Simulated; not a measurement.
# Cd2SeO: the cost of one run

Computed with an electronic-structure code (reference: DFT, r2SCAN, plane waves, PAW, unless a step's input says otherwise).

2 further runs of the same task are left out: 2 that didn't finish.

## (1) The system as given

Symmetry: R-3m, No. 166, trigonal system. Conventional cell: a = 3.682 Å, b = 3.682 Å, c = 18.031 Å, α = 90.00°, β = 90.00°, γ = 120.00°. O (site symmetry -3m) has 6 Cd at 2.46 Å as nearest neighbours. Se (site symmetry -3m) is surrounded by 6 Cd at 2.77 Å. Cd (site symmetry 3m) has 3 O at 2.46 Å and 3 Se at 2.77 Å as nearest neighbours.

As a file:

```cif
data_structure
_symmetry_space_group_name_H-M 'R-3m:H'
_symmetry_Int_Tables_number 166
_cell_length_a 3.6815
_cell_length_b 3.6815
_cell_length_c 18.0314
_cell_angle_alpha 90.000
_cell_angle_beta 90.000
_cell_angle_gamma 120.000
_cell_volume 211.65
loop_
_atom_site_label
_atom_site_type_symbol
_atom_site_symmetry_multiplicity
_atom_site_Wyckoff_symbol
_atom_site_fract_x
_atom_site_fract_y
_atom_site_fract_z
_atom_site_occupancy
O1 O 3 a 0.00000 0.00000 0.00000 1
Se1 Se 3 b 0.66667 0.33333 0.83333 1
Cd1 Cd 6 c 0.33333 0.66667 0.93141 1
```

## (2) The reference run

Input file input.yaml:

```yaml
crystal:
  lattice:
    - [1.8407556174, 1.0627607512, 6.0104767177]
    - [-1.8407556174, 1.0627607512, 6.0104767177]
    - [0.0, -2.1255215024, 6.0104767177]
  atoms:
    - { symbol: O, position: [1.0, 0.0, 0.0] }
    - { symbol: Se, position: [0.5, 0.5, 0.5] }
    - { symbol: Cd, position: [0.2647430769, 0.2647430769, 0.2647430769] }
    - { symbol: Cd, position: [0.7352569231, 0.7352569231, 0.7352569231] }
kpoints:
  mp_grid: { grid: [6, 6, 6] }
hamiltonian:
  xc: r2scan
scf:
  occupations: { method: fermi_dirac, width: 0.02 }
  n_extra_bands: 5
output:
  forces: true
  stress: true
  eigenvalues: true
```

The run is started by

```sh
> dft run input.yaml --threads 4 --pin off --max-ram 3686MiB --backend cpu --events-out ev --progress --plain --runs-dir out
```

Q: Estimate wall time and peak memory on 4 threads of Arm Neoverse V1, shared host.

About 3.4 s, with a peak of 0.57 GiB.
